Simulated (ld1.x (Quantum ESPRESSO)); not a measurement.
# Pseudopotential generation for cerium: PAW, PBEsol

Task: generate the file, and judge it by its errors in other configurations, its logarithmic derivatives, its ghosts and its cutoff.

The numbers are computed with ld1.x (Quantum ESPRESSO) 7.5 (PBEsol, scalar-relativistic, spin-unpolarised reference atom).

## (1) Settings

Typed settings, in words:

- element: cerium (Ce, Z = 58)
- type: PAW
- frozen core: [Kr] 4d10
- valence charge: 12
- reference configuration: 4f1 5s2 5p6 5d1 6s0 6p0 (charge +2)
- partial waves: 5s (bound): rcut 1.90, rcutus 2.05 bohr; 6s (bound, empty): rcut 1.90, rcutus 2.05 bohr; 5p (bound): rcut 2.35, rcutus 3.30 bohr; 6p (bound, empty): rcut 2.35, rcutus 3.30 bohr; 5d (bound): rcut 2.80, rcutus 3.60 bohr; 5d channel at 0.2 Ry: rcut 2.80, rcutus 3.60 bohr; 4f (bound): rcut 1.50, rcutus 1.85 bohr; 4f channel at 0.54 Ry: rcut 1.50, rcutus 1.85 bohr
- local potential: all-electron potential smoothed inside 1.80 bohr (lloc = -2)
- core correction: not asked for
- augmentation charge: PSQ, inside the norm-conserving radii

## (2) Generating the potential

Contents of Ce.in:

```
 &input
   title='Ce', zed=58., rel=1, dft='PBESOL', iswitch=3,
   config='[Xe] 4f1 5d1 6s0 6p0',
   nld=4, rlderiv=3.90, eminld=-6.0, emaxld=5.0, deld=0.02
 /
 &inputp
   pseudotype=3, lpaw=.true., tm=.true., lloc=-2, rcloc=1.80,
   nlcc=.false.,
   which_augfun='PSQ', rmatch_augfun_nc=.true.,
   file_pseudopw='Ce.UPF', file_wfcaegen='ae.wfc', file_wfcncgen='nc.wfc', file_beta='beta', file_chi='chi', file_wfcusgen='us.wfc'
 /
8
5S  1  0   2.00   0.00  1.90  2.05  0.0
6S  2  0   0.00   0.00  1.90  2.05  0.0
5P  2  1   6.00   0.00  2.35  3.30  0.0
6P  3  1   0.00   0.00  2.35  3.30  0.0
5D  3  2   1.00   0.00  2.80  3.60  0.0
5D  3  2   0.00   0.20  2.80  3.60  0.0
4F  4  3   1.00   0.00  1.50  1.85  0.0
4F  4  3   0.00   0.54  1.50  1.85  0.0
 &test
   configts(1)='4f1 5s2 5p6 5d1 6s0 6p0'
 /
```

Command:

```console
$ ld1.x < Ce.in > Ce.out
```

What the program wrote to Ce.out (without the banner and most projector matrices):

```text
     Program LD1 v.7.5
     --------------------------- All-electron run ----------------------------

     Ce
     scalar relativistic calculation

     atomic number is 58.00
     dft =PBESOL   lsd =0 sic =0 latt =0  beta=0.20 tr2=1.0E-14
     Exchange-correlation= PBESOL
                           (   1   4  10   8   0   0   0)
     mesh =1255 r(mesh) = 100.94310 a.u. xmin = -7.00 dx = 0.01250
     1 Ry =  13.60569312 eV, c = 137.03599908

     n l     nl                  e(Ry)          e(Ha)          e(eV)
     1 0     1S 1( 2.00)     -2959.4843     -1479.7421    -40265.8348
     2 0     2S 1( 2.00)      -474.6746      -237.3373     -6458.2776
     2 1     2P 1( 6.00)      -425.2715      -212.6358     -5786.1138
     3 0     3S 1( 2.00)      -102.9407       -51.4704     -1400.5797
     3 1     3P 1( 6.00)       -87.2311       -43.6156     -1186.8398
     4 0     4S 1( 2.00)       -21.5691       -10.7846      -293.4626
     4 1     4P 1( 6.00)       -16.4399        -8.2200      -223.6764
     3 2     3D 1(10.00)       -64.9041       -32.4520      -883.0650
     5 0     5S 1( 2.00)        -3.9250        -1.9625       -53.4024
     5 1     5P 1( 6.00)        -2.6416        -1.3208       -35.9412
     4 2     4D 1(10.00)        -9.0591        -4.5295      -123.2550
     4 3     4F 1( 1.00)        -1.3391        -0.6696       -18.2196
     5 2     5D 1( 1.00)        -1.0891        -0.5445       -14.8174
     6 0     6S 1( 0.00)        -1.0014        -0.5007       -13.6244
     6 1     6P 1( 0.00)        -0.7286        -0.3643        -9.9135

     final scf error:  5.8E-15 reached in  34 iterations

     Etot =  -17712.939444 Ry,   -8856.469722 Ha, -240996.818376 eV

     Ekin =   18773.604541 Ry,    9386.802270 Ha,  255427.902194 eV
     Encl =  -42861.376131 Ry,  -21430.688066 Ha, -583158.730471 eV
     Eh   =    6785.886754 Ry,    3392.943377 Ha,   92326.692745 eV
     Exc  =    -411.054607 Ry,    -205.527304 Ha,   -5592.682844 eV

     normalization and overlap integrals

     s(1S/1S) =  1.000000  <r> =   0.0246  <r2> =    0.0008  r(max) =   0.0158
     s(2S/2S) =  1.000000  <r> =   0.1052  <r2> =    0.0131  r(max) =   0.0887
     s(2P/2P) =  1.000000  <r> =   0.0924  <r2> =    0.0104  r(max) =   0.0717
     s(3S/3S) =  1.000000  <r> =   0.2788  <r2> =    0.0888  r(max) =   0.2534
     s(3P/3P) =  1.000000  <r> =   0.2768  <r2> =    0.0888  r(max) =   0.2502
     s(4S/4S) =  1.000000  <r> =   0.6374  <r2> =    0.4584  r(max) =   0.5928
     s(4P/4P) =  1.000000  <r> =   0.6750  <r2> =    0.5179  r(max) =   0.6154
     s(3D/3D) =  1.000000  <r> =   0.2537  <r2> =    0.0758  r(max) =   0.2049
     s(5S/5S) =  1.000000  <r> =   1.5139  <r2> =    2.5722  r(max) =   1.3697
     s(5P/5P) =  1.000000  <r> =   1.7449  <r2> =    3.4392  r(max) =   1.5520
     s(4D/4D) =  1.000000  <r> =   0.7444  <r2> =    0.6426  r(max) =   0.6551
     s(4F/4F) =  1.000000  <r> =   1.0859  <r2> =    1.5389  r(max) =   0.7061
     s(5D/5D) =  1.000000  <r> =   2.5283  <r2> =    7.3847  r(max) =   2.0950
     s(6S/6S) =  1.000000  <r> =   3.6844  <r2> =   15.1527  r(max) =   3.3688
     s(6P/6P) =  1.000000  <r> =   4.4520  <r2> =   22.1256  r(max) =   4.0636

     ------------------------ End of All-electron run ------------------------

     --------------------- Generating PAW atomic setup --------------------

      Generating local potential from pseudized AE potential:
      Matching radius rcloc =   1.8000
      Enforcing V''(0)=0 (lloc=-2)

      Local pseudo, rcloc= 1.803 Estimated cut-off energy=     9.64 Ry

      Computing core charge for PAW:

       r > 1.09 : true rho core
       r < 1.09 : rho core = a sin(br)/r    a=  16.33  b=   2.48

      Integrated core pseudo-charge :   9.14
      Wfc-us  5S rcutus= 2.043  Estimated cut-off energy=    12.61 Ry
      Wfc-us  6S rcutus= 2.043  Estimated cut-off energy=    23.66 Ry
      Wfc-us  5P rcutus= 3.286  Estimated cut-off energy=     8.25 Ry
      Wfc-us  6P rcutus= 3.286  Estimated cut-off energy=     6.39 Ry
      Wfc-us  5D rcutus= 3.631  Estimated cut-off energy=     9.05 Ry
      Wfc-us  5D rcutus= 3.631  Estimated cut-off energy=     7.67 Ry
      Wfc-us  4F rcutus= 1.849  Estimated cut-off energy=    46.73 Ry
      Wfc-us  4F rcutus= 1.849  Estimated cut-off energy=    39.88 Ry

     Required augmentation: PSQ   radius:    3.600000

     Q pseudized with Bessel functions
     Expected ecutrho=     264.4773 due to l1=  2   l2=  3

     Estimated PAW energy = -473.582191 Ryd

     The PAW screened D coefficients
     7.07457     2.72650     0.00000     0.00000     0.00000     0.00000
     0.00000     0.00000
     2.72650     1.08660     0.00000     0.00000     0.00000     0.00000
     0.00000     0.00000
     0.00000     0.00000    -0.85069    -0.49661     0.00000     0.00000
     0.00000     0.00000
     0.00000     0.00000    -0.49661     0.05672     0.00000     0.00000
     0.00000     0.00000
     0.00000     0.00000     0.00000     0.00000    -0.23863    -0.18631
     0.00000     0.00000
     0.00000     0.00000     0.00000     0.00000    -0.18631     0.06878
     0.00000     0.00000
     0.00000     0.00000     0.00000     0.00000     0.00000     0.00000
    -2.16783    -0.47768
     0.00000     0.00000     0.00000     0.00000     0.00000     0.00000
    -0.47768     0.16709

     The PAW descreened D coefficients (US)
     0.09850    -0.16867     0.00000     0.00000     0.00000     0.00000
     0.00000     0.00000
    -0.16867    -0.08454     0.00000     0.00000     0.00000     0.00000
     0.00000     0.00000
     0.00000     0.00000     1.88642     1.08456     0.00000     0.00000
     0.00000     0.00000
     0.00000     0.00000     1.08456     0.63983     0.00000     0.00000
     0.00000     0.00000
     0.00000     0.00000     0.00000     0.00000     0.93320     1.09388
     0.00000     0.00000
     0.00000     0.00000     0.00000     0.00000     1.09388   -10.43206
     0.00000     0.00000
     0.00000     0.00000     0.00000     0.00000     0.00000     0.00000
     4.54484     3.61876
     0.00000     0.00000     0.00000     0.00000     0.00000     0.00000
     3.61876     2.53808

     ------------------- End of pseudopotential generation -------------------

     [... the all-electron block is printed once more ...]


     Computing logarithmic derivative in   3.88968
     Message from routine run_pseudo:
     Warning: convergence not achieved
     Computing logarithmic derivative in   3.88968
     Computing the partial wave expansion
     R is outside the sphere for l=    0 j= 0.00
     R is outside the sphere for l=    0 j= 0.00
     R is outside the sphere for l=    1 j= 0.00
     R is outside the sphere for l=    1 j= 0.00
     R is outside the sphere for l=    2 j= 0.00
     R is outside the sphere for l=    2 j= 0.00
     R is outside the sphere for l=    3 j= 0.00
     R is outside the sphere for l=    3 j= 0.00

     ---------------------- Testing the pseudopotential ----------------------

     Ce
     scalar relativistic calculation

     atomic number is 58.00   valence charge is 12.00
     dft = SLA  PW   PSX  PSC   lsd =0 sic =0 latt =0  beta=0.20 tr2=1.0E-14
     mesh =1255 r(mesh) = 100.94310 xmin = -7.00 dx = 0.01250

     n l     nl             e AE (Ry)        e PS (Ry)    De AE-PS (Ry)
     4 3     4F   1( 1.00)       -1.33911       -1.33912        0.00000
     1 0     5S   1( 2.00)       -3.92501       -3.92500       -0.00000
     2 1     5P   1( 6.00)       -2.64163       -2.64163       -0.00000
     3 2     5D   1( 1.00)       -1.08906       -1.08906       -0.00000
     2 0     6S   1( 0.00)       -1.00138       -1.00137       -0.00000
     3 1     6P   1( 0.00)       -0.72863       -0.72863       -0.00000

     eps = 7.1E-10  iter =201

     Etot =  -17712.939444 Ry,   -8856.469722 Ha, -240996.818376 eV
     Etotps =  -473.582190 Ry,    -236.791095 Ha,   -6443.413948 eV

     Ekin =     137.611586 Ry,      68.805793 Ha,    1872.301004 eV
     Encl =    -252.953040 Ry,    -126.476520 Ha,   -3441.601437 eV
     Ehrt =      52.813872 Ry,      26.406936 Ha,     718.569333 eV
     Ecxc =    -411.054608 Ry,    -205.527304 Ha,   -5592.682848 eV

     ---------------------- End of pseudopotential test ----------------------
```

It took 8 s on 1 thread of Neoverse-V1, shared host. This counts the later configuration tests of the new file too.

All-electron and pseudo partial waves u(r) = r·R(r), from the program's wave files:

| r (bohr) | 5d AE | 5d PS |
| --- | --- | --- |
| 0.180 | 0.1960 | 0.0010 |
| 0.360 | -0.1282 | 0.0081 |
| 0.540 | -0.3145 | 0.0264 |
| 0.720 | -0.2293 | 0.0592 |
| 0.900 | -0.0242 | 0.1079 |
| 1.080 | 0.1933 | 0.1711 |
| 1.260 | 0.3777 | 0.2454 |
| 1.440 | 0.5163 | 0.3256 |
| 1.620 | 0.6099 | 0.4053 |
| 1.800 | 0.6654 | 0.4780 |
| 1.980 | 0.6902 | 0.5380 |
| 2.160 | 0.6919 | 0.5808 |
| 2.340 | 0.6766 | 0.6044 |
| 2.520 | 0.6494 | 0.6085 |
| 2.700 | 0.6144 | 0.5952 |
| 2.880 | 0.5746 | 0.5680 |
| 3.060 | 0.5325 | 0.5314 |
| 3.240 | 0.4898 | 0.4901 |
| 3.420 | 0.4477 | 0.4478 |
| 3.600 | 0.4070 | 0.4070 |
| 3.780 | 0.3683 | 0.3683 |
| 3.960 | 0.3319 | 0.3319 |
| 4.140 | 0.2980 | 0.2980 |
| 4.320 | 0.2667 | 0.2667 |
| 4.500 | 0.2379 | 0.2379 |
| 4.680 | 0.2116 | 0.2116 |

## (3) Configuration tests

Contents of Ce.test.in:

```
 &input
   title='Ce', zed=58., rel=1, dft='PBESOL', iswitch=2,
   config='[Xe] 4f1 5d1 6s0 6p0'
 /
 &test
   file_pseudo='Ce.UPF', nconf=8,
   configts(1)='4f1 5s2 5p6 5d1 6s0 6p0',
   configts(2)='4f1 5s2 5p6 5d1 6s2 6p0',
   configts(3)='4f1 5s2 5p6 5d1 6s1 6p0',
   configts(4)='4f1 5s2 5p6 5d0 6s0 6p0',
   configts(5)='4f1 5s2 5p6 5d1.5 6s1.5 6p0',
   configts(6)='4f0 5s2 5p6 5d1 6s2 6p0',
   configts(7)='4f1 5s2 5p6 5d1 6s0 6p2',
   configts(8)='4f1 5s2 5p6 5d1 6s0 6p1'
 /
```

Command:

```console
$ ld1.x < Ce.test.in > Ce.test.out
```

Ce.test.out, the pseudopotential blocks, each with the warnings that came before it:

```text
     Warning: convergence not achieved
     ---------------------- Testing the pseudopotential ----------------------

     Ce
     scalar relativistic calculation

     atomic number is 58.00   valence charge is 12.00
     dft =SLA  PW   PSX  PSC   lsd =0 sic =0 latt =0  beta=0.20 tr2=1.0E-14
     mesh =1255 r(mesh) = 100.94310 xmin = -7.00 dx = 0.01250

     n l     nl             e AE (Ry)        e PS (Ry)    De AE-PS (Ry)
     4 3     4F   1( 1.00)       -1.33911       -1.33912        0.00000
     1 0     5S   1( 2.00)       -3.92501       -3.92500       -0.00000
     2 1     5P   1( 6.00)       -2.64163       -2.64163       -0.00000
     3 2     5D   1( 1.00)       -1.08906       -1.08906       -0.00000
     2 0     6S   1( 0.00)       -1.00138       -1.00137       -0.00000
     3 1     6P   1( 0.00)       -0.72863       -0.72863       -0.00000

     eps = 2.3E-11  iter =201

     Etot =  -17712.939444 Ry,   -8856.469722 Ha, -240996.818376 eV
     Etotps =  -473.582190 Ry,    -236.791095 Ha,   -6443.413948 eV

     Ekin =     137.611586 Ry,      68.805793 Ha,    1872.301004 eV
     Encl =    -252.953040 Ry,    -126.476520 Ha,   -3441.601438 eV
     Ehrt =      52.813872 Ry,      26.406936 Ha,     718.569333 eV
     Ecxc =    -411.054608 Ry,    -205.527304 Ha,   -5592.682848 eV

     ---------------------- End of pseudopotential test ----------------------

     Warning: convergence not achieved
     Warning: n=2, l=1 expected 0 nodes, found 1
     ---------------------- Testing the pseudopotential ----------------------

     Ce
     [...]
     n l     nl             e AE (Ry)        e PS (Ry)    De AE-PS (Ry)
     4 3     4F   1( 1.00)       -0.39859       -0.39834       -0.00025
     1 0     5S   1( 2.00)       -2.98496       -2.98538        0.00042
     2 1     5P   1( 6.00)       -1.70699       -1.70731        0.00032
     3 2     5D   1( 1.00)       -0.22586       -0.22610        0.00024
     2 0     6S   1( 2.00)       -0.27709       -0.27717        0.00007
     3 1     6P   1( 0.00)       -0.09807       -0.09825        0.00019

     eps = 6.1E-11  iter =201

     Etot =  -17714.199227 Ry,   -8857.099613 Ha, -241013.958600 eV
     Etotps =  -474.842327 Ry,    -237.421164 Ha,   -6460.558987 eV
     dEtot_ae =      -1.259783 Ry
     dEtot_ps =      -1.260137 Ry,   Delta E=       0.000354 Ry

     [...]
     ---------------------- End of pseudopotential test ----------------------

     Warning: convergence not achieved
     ---------------------- Testing the pseudopotential ----------------------

     Ce
     [...]
     n l     nl             e AE (Ry)        e PS (Ry)    De AE-PS (Ry)
     4 3     4F   1( 1.00)       -0.83377       -0.83358       -0.00019
     1 0     5S   1( 2.00)       -3.42029       -3.42048        0.00020
     2 1     5P   1( 6.00)       -2.14109       -2.14127        0.00017
     3 2     5D   1( 1.00)       -0.63096       -0.63110        0.00014
     2 0     6S   1( 1.00)       -0.62599       -0.62606        0.00007
     3 1     6P   1( 0.00)       -0.39981       -0.39995        0.00014

     eps = 1.4E-09  iter =201

     Etot =  -17713.750676 Ry,   -8856.875338 Ha, -241007.855756 eV
     Etotps =  -474.393608 Ry,    -237.196804 Ha,   -6454.453847 eV
     dEtot_ae =      -0.811232 Ry
     dEtot_ps =      -0.811418 Ry,   Delta E=       0.000185 Ry

     [...]
     ---------------------- End of pseudopotential test ----------------------

     Warning: convergence not achieved
     ---------------------- Testing the pseudopotential ----------------------

     Ce
     [...]
     n l     nl             e AE (Ry)        e PS (Ry)    De AE-PS (Ry)
     4 3     4F   1( 1.00)       -2.10925       -2.11278        0.00353
     1 0     5S   1( 2.00)       -4.68301       -4.68450        0.00149
     2 1     5P   1( 6.00)       -3.37682       -3.37789        0.00108
     3 2     5D   1( 0.00)       -1.73585       -1.73616        0.00031
     2 0     6S   1( 0.00)       -1.50786       -1.50799        0.00013
     3 1     6P   1( 0.00)       -1.17120       -1.17218        0.00098

     eps = 3.3E-11  iter =201

     Etot =  -17711.532899 Ry,   -8855.766449 Ha, -240977.681355 eV
     Etotps =  -472.175438 Ry,    -236.087719 Ha,   -6424.274113 eV
     dEtot_ae =       1.406545 Ry
     dEtot_ps =       1.406752 Ry,   Delta E=      -0.000207 Ry

     [...]
     ---------------------- End of pseudopotential test ----------------------

     Warning: convergence not achieved
     ---------------------- Testing the pseudopotential ----------------------

     Ce
     [...]
     n l     nl             e AE (Ry)        e PS (Ry)    De AE-PS (Ry)
     4 3     4F   1( 1.00)       -0.33686       -0.33632       -0.00054
     1 0     5S   1( 2.00)       -2.92354       -2.92401        0.00047
     2 1     5P   1( 6.00)       -1.65012       -1.65049        0.00037
     3 2     5D   1( 1.50)       -0.18901       -0.18939        0.00037
     2 0     6S   1( 1.50)       -0.25617       -0.25629        0.00012
     3 1     6P   1( 0.00)       -0.08656       -0.08677        0.00021

     eps = 2.9E-10  iter =201

     Etot =  -17714.169606 Ry,   -8857.084803 Ha, -241013.555583 eV
     Etotps =  -474.812735 Ry,    -237.406368 Ha,   -6460.156368 eV
     dEtot_ae =      -1.230162 Ry
     dEtot_ps =      -1.230545 Ry,   Delta E=       0.000383 Ry

     [...]
     ---------------------- End of pseudopotential test ----------------------
```

3 tests gave no usable energy difference (4f0 5s2 5p6 5d1 6s2 6p0; 4f1 5s2 5p6 5d1 6s0 6p2; 4f1 5s2 5p6 5d1 6s0 6p1); the test run stopped with "negative rho".

Excitation and ionisation energies from 4f1 5s2 5p6 5d1 6s0 6p0, with the error of the potential. A star marks tests that logged a warning.

```tsv
valence configuration	charge	ΔE all-electron (eV)	error AE − PS (meV)
4f1 5s2 5p6 5d1 6s2 6p0 *	0	-17.140	+4.8
4f1 5s2 5p6 5d1 6s1 6p0 *	+1	-11.037	+2.5
4f1 5s2 5p6 5d0 6s0 6p0 *	+3	19.137	-2.8
4f1 5s2 5p6 5d1.5 6s1.5 6p0 *	0	-16.737	+5.2
```

## (4) Scattering by logarithmic derivatives

Taken from the files of the generation run. The phase is arctan(r·u′/u) with u = r·R, unwrapped, with energies in Ry. A pole is an energy at which the radial function vanishes at the test radius. The pseudo phase is shifted by a multiple of π to meet the all-electron one at the reference energy. Levels narrower than the energy grid can be missing from the poles. The last column is the largest difference on the grid between −1 and +1 Ry.

| channel | radius (bohr) | reference (Ry) | poles AE | poles PS | window around the reference with phases within 0.05 rad (Ry) | largest difference near zero (rad) |
| --- | --- | --- | --- | --- | --- | --- |
| s | 3.89 | -1.00 | -3.92, -0.09, 4.26 | -3.92, -0.09, 3.75 | below 1.5 | 0.003 |
| p | 3.89 | -0.73 | -2.62, 0.68 | -2.62, 0.57, 3.37 | below 1.1 | 0.026 |
| d | 3.89 | -1.09 | -0.88, 2.12 | -0.88, 1.76 | below 1.8 | 0.025 |
| f | 3.89 | -1.34 | -1.32, 0.96, 4.26 | -1.32, 0.96, 4.41 | below 2.2 | 0.001 |

Phases (rad) along the scan:

| E (Ry) | p AE | p PS | f AE | f PS |
| --- | --- | --- | --- | --- |
| -6.00 | 1.453 | 1.453 | 1.462 | 1.462 |
| -5.48 | 1.446 | 1.446 | 1.456 | 1.456 |
| -4.96 | 1.438 | 1.438 | 1.450 | 1.450 |
| -4.44 | 1.427 | 1.427 | 1.442 | 1.442 |
| -3.92 | 1.413 | 1.412 | 1.433 | 1.433 |
| -3.40 | 1.391 | 1.391 | 1.421 | 1.421 |
| -2.88 | 1.336 | 1.335 | 1.406 | 1.406 |
| -2.36 | -1.758 | -1.759 | 1.385 | 1.385 |
| -1.84 | -1.837 | -1.838 | 1.352 | 1.352 |
| -1.32 | -1.976 | -1.978 | -1.671 | -1.671 |
| -0.80 | -2.608 | -2.609 | -1.926 | -1.926 |
| -0.28 | -4.304 | -4.310 | -2.339 | -2.338 |
| 0.24 | -4.617 | -4.628 | -4.235 | -4.235 |
| 0.76 | -4.726 | -4.752 | -4.650 | -4.650 |
| 1.28 | -4.803 | -4.883 | -4.791 | -4.791 |
| 1.80 | -4.900 | -5.603 | -4.952 | -4.948 |
| 2.32 | -5.148 | -7.619 | -5.765 | -5.678 |
| 2.84 | -6.812 | -7.787 | -7.528 | -7.496 |
| 3.36 | -7.592 | -7.853 | -7.738 | -7.725 |
| 3.88 | -7.734 | -7.901 | -7.816 | -7.805 |
| 4.40 | -7.796 | -7.954 | -7.867 | -7.853 |
| 4.92 | -7.835 | -8.042 | -7.914 | -7.894 |

## (5) Cutoff and ghost test in a Bessel basis

This step uses the generator's waves and projectors in a separate script. Basis: spherical Bessel functions vanishing at 20 bohr, q² up to the cutoff; potential fixed at the reference.

All-electron valence levels (Ry): 5s -3.9250, 6s -1.0014, 5p -2.6416, 6p -0.7286, 5d -1.0891, 4f -1.3391. The lowest levels of each channel (Ry) by cutoff; the last column sums, over occupied levels, occupation times the distance from the level at 400 Ry. A positive value at high cutoff is not a bound level.

| cutoff (Ry) | s #1 | s #2 | p #1 | p #2 | d #1 | f #1 | Σ f·Δε (mRy) |
| --- | --- | --- | --- | --- | --- | --- | --- |
| 8 | -3.9102 | -1.0001 | -2.6413 | -0.7285 | -1.0888 | -0.3287 | 1042.3 |
| 12 | -3.9241 | -1.0013 | -2.6415 | -0.7286 | -1.0890 | -0.3300 | 1011.7 |
| 21 | -3.9249 | -1.0013 | -2.6416 | -0.7286 | -1.0891 | -0.7532 | 586.2 |
| 30 | -3.9250 | -1.0014 | -2.6416 | -0.7286 | -1.0891 | -1.3116 | 27.6 |
| 35 | -3.9250 | -1.0014 | -2.6416 | -0.7286 | -1.0891 | -1.3354 | 3.8 |
| 45 | -3.9250 | -1.0014 | -2.6416 | -0.7286 | -1.0891 | -1.3384 | 0.8 |
| 55 | -3.9250 | -1.0014 | -2.6416 | -0.7286 | -1.0891 | -1.3387 | 0.4 |
| 400 | -3.9250 | -1.0014 | -2.6416 | -0.7286 | -1.0891 | -1.3391 | 0.0 |

The sum stays within 10 mRy from 35 Ry and within 1 mRy from 45 Ry. The sum leaves out empty levels, which can need more. Ghost test: no level below the all-electron spectrum of its channel (s, p, d, f tested).

## (6) Outcome

| quantity | value |
| --- | --- |
| cutoffs for 10 and 1 mRy, occupied levels | 35 Ry and 45 Ry |
| bound ghosts | none found |
| largest test error (AE − PS) | +5.2 meV, for 4f1 5s2 5p6 5d1.5 6s1.5 6p0 (one of 5 tests with a warning) (3 tests unsolved) |
| largest phase difference near zero energy, channels read | 0.026 rad |
| lowest eigenvalue of the overlap (Bessel basis) | 0.292 (s) |
| density cutoff estimated by the generator | 264 Ry |

In words: By total energies transferability is good where solved: the largest error is 5.2 meV on 16.7 eV, for 4f1 5s2 5p6 5d1.5 6s1.5 6p0. The test run broke off, so later configurations gave nothing; the verdict rests on few tests. It counts as soft on the atom at that tolerance, with 35 Ry needed at the looser tolerance. The slowest occupied level is 4f: taken alone it needs 45 Ry to come within 1 mRy, against 12 Ry for 5s. No bound ghost shows below the valence levels. Near zero energy the phases of the channels with partial waves agree within 0.026 rad.
